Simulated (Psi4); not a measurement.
# r2SCAN/def2-SVP (core potential, sweep point 1) run of CH3InO (In(CO)H3)

What is the vertical ionisation energy of CH3InO (In(CO)H3) at r2SCAN/def2-SVP (core potential, sweep point 1)? 

The results are computed with Psi4 1.11.

### 1 The structure to begin with

CH3InO has 6 atoms, charge 0, and is taken as a singlet. SMILES: `[H][In]([H])([H])<-[C-]#[O+]`. Geometry: a GFN1-xTB relaxation, a rough one for these elements and not checked as a minimum.

Bond lengths: In1–C2 2.441 Å, C2–O3 1.120 Å, In1–H4 1.701 Å, In1–H5 1.700 Å, In1–H6 1.701 Å. Angles: In1–C2–O3 178.1°, C2–In1–H4 93.1°, C2–In1–H5 94.1°, C2–In1–H6 93.2°, H4–In1–H5 119.8°, H4–In1–H6 119.5°, H5–In1–H6 119.7°.

### 2 The energy at r2SCAN/def2-SVP (core potential, sweep point 1)

Contents of input.inp:

```
memory 1600 MB

molecule system {
  0 1
  In    -0.014220    -0.000860    -0.949190
  C      0.011440     0.017450     1.491920
  O      0.045080    -0.004700     2.611200
  H      1.683720     0.000680    -1.058710
  H     -0.869060     1.463800    -1.072380
  H     -0.856960    -1.476380    -1.022840
  symmetry c1
}

set {
  reference            rks
  puream               true
  scf_type             pk
  dft_radial_points    99
  dft_spherical_points 590
}

energy('r2scan/def2-SVP')
```

Started as:

```
$ psi4 -i input.inp -o input.out -n 1
```

input.out:

```text
[...]
    !!!  WARNING: ECP capability is in beta. Please check occupations closely.  !!!
[...]
  Running in c1 symmetry.
[...]
  Nuclear repulsion =  101.357920285658309
[...]
  Multiplicity = 1
[...]
  Nalpha       = 19
  Nbeta        = 19
[...]
    Number of basis functions: 69
[...]
   @RKS iter   1:  -305.03242465761082   -1.11727e+00   5.53733e-03 ADIIS/DIIS
[...]
   @RKS iter   8:  -305.11955189444086   -9.17423e-08   7.20417e-07 DIIS
[...]
    Orbital Energies [Eh]
    ---------------------
    Doubly Occupied:
       1A    -19.115232     2A    -10.213851     3A     -4.601486
       4A     -3.009744     5A     -2.999701     6A     -2.999677
       7A     -1.164331     8A     -0.707429     9A     -0.697745
      10A     -0.697727    11A     -0.695823    12A     -0.695768
      13A     -0.574286    14A     -0.491665    15A     -0.491637
      16A     -0.455884    17A     -0.348637    18A     -0.258946
      19A     -0.258858
[...]
  @RKS Final Energy:  -305.11955189444086
   => Energetics <=
    Nuclear Repulsion Energy =            101.3579202856583095
    One-Electron Energy =                -691.7517376179986286
    Two-Electron Energy =                 316.9600738852876134
    DFT Exchange-Correlation Energy =     -31.6858084473881902
    Empirical Dispersion Energy =           0.0000000000000000
    VV10 Nonlocal Energy =                  0.0000000000000000
    Total Energy =                       -305.1195518944408605
[...]
 Multipole Moments:
 ------------------------------------------------------------------------------------
     Multipole            Electronic (a.u.)      Nuclear  (a.u.)        Total (a.u.)
 ------------------------------------------------------------------------------------
 L = 1.  Multiply by 2.5417464519 to convert [e a0] to [Debye]
 Dipole X            :         -0.5630283            0.5696358            0.0066075
 Dipole Y            :         -0.0511327            0.0586625            0.0075298
 Dipole Z            :        -37.9169579           38.6363226            0.7193647
 Magnitude           :                                                    0.7194345
[...]
```

Run time: 23 s. Hardware: 1 thread of Intel Xeon Platinum 8488C (Sapphire Rapids), shared host; peak memory 0.96 GiB.

### 3 The doublet cation at the same level

Contents of input.inp:

```
memory 1.6 GB

molecule {
  1 2
  In    -0.014220    -0.000860    -0.949190
  C      0.011440     0.017450     1.491920
  O      0.045080    -0.004700     2.611200
  H      1.683720     0.000680    -1.058710
  H     -0.869060     1.463800    -1.072380
  H     -0.856960    -1.476380    -1.022840
  symmetry c1
}

set {
  reference uks
  puream true
  scf_type pk
  dft_radial_points 99
  dft_spherical_points 590
  maxiter 150
}

E, wfn = energy("r2scan/def2-SVP", return_wfn=True)
```

Started as:

```
$ psi4 -n 1 input.inp input.out
```

input.out:

```text
[...]
    !!!  WARNING: ECP capability is in beta. Please check occupations closely.  !!!
[...]
  Running in c1 symmetry.
[...]
  Nuclear repulsion =  101.357920285658309
[...]
  Multiplicity = 2
[...]
  Nalpha       = 19
  Nbeta        = 18
[...]
    Number of basis functions: 69
[...]
   @UKS iter   1:  -304.69343353581053   -7.78278e-01   4.81198e-03 ADIIS/DIIS
[...]
   @UKS iter  23:  -304.74952115557068   -1.67278e-08   9.54780e-07 DIIS
[...]
   @S^2 Observed:                7.642120116E-01
[...]
    Orbital Energies [Eh]
    ---------------------
    Alpha Occupied:
       1A    -19.293855     2A    -10.394681     3A     -4.867789
       4A     -3.273630     5A     -3.270993     6A     -3.263544
       7A     -1.337705     8A     -0.977499     9A     -0.967088
      10A     -0.965142    11A     -0.962432    12A     -0.955539
      13A     -0.747403    14A     -0.689322    15A     -0.663327
      16A     -0.662347    17A     -0.595067    18A     -0.549272
      19A     -0.503122
    Alpha Virtual:
      20A     -0.288360    21A     -0.284351    22A     -0.235572
      23A     -0.198040    24A     -0.127341    25A     -0.123874
[...]
  @UKS Final Energy:  -304.74952115557068
   => Energetics <=
    Nuclear Repulsion Energy =            101.3579202856583095
    One-Electron Energy =                -682.9219041282801754
    Two-Electron Energy =                 308.2152655174072606
    DFT Exchange-Correlation Energy =     -31.4008028303561026
    Empirical Dispersion Energy =           0.0000000000000000
    VV10 Nonlocal Energy =                  0.0000000000000000
    Total Energy =                       -304.7495211555706760
[...]
 Multipole Moments:
 ------------------------------------------------------------------------------------
     Multipole            Electronic (a.u.)      Nuclear  (a.u.)        Total (a.u.)
 ------------------------------------------------------------------------------------
 L = 1.  Multiply by 2.5417464519 to convert [e a0] to [Debye]
 Dipole X            :         -0.0926132            0.5696358            0.4770226
 Dipole Y            :         -0.0639210            0.0586625           -0.0052585
 Dipole Z            :        -38.5612656           38.6363226            0.0750571
 Magnitude           :                                                    0.4829200
[...]
```

Wall time 63 s (1 thread of Intel Xeon Platinum 8488C (Sapphire Rapids), shared host); peak memory 0.96 GiB.

### 4 Summary of results

Level: r2SCAN/def2-SVP (core potential, sweep point 1).

| quantity | value |
| --- | --- |
| singlet CH3InO: total energy | -305.11955 Eh |
| singlet CH3InO: dipole moment | 1.83 D |
| singlet CH3InO: HOMO energy | -7.04 eV |
| singlet CH3InO: LUMO energy | -2.79 eV |
| singlet CH3InO: HOMO–LUMO gap | 4.25 eV |
| doublet cation: total energy | -304.74952 Eh |
| doublet cation: HOMO energy (highest over α and β) | -13.11 eV |
| doublet cation: LUMO energy (lowest over α and β) | -12.96 eV |
| doublet cation: ⟨S²⟩ | 0.764 |
| vertical ionisation energy (to the doublet cation) | 10.069 eV |

In words: Removing an electron at fixed nuclei costs 10.07 eV (232 kcal/mol). The negative HOMO energy of the first species, 7.04 eV, lies 3.03 eV below that difference.
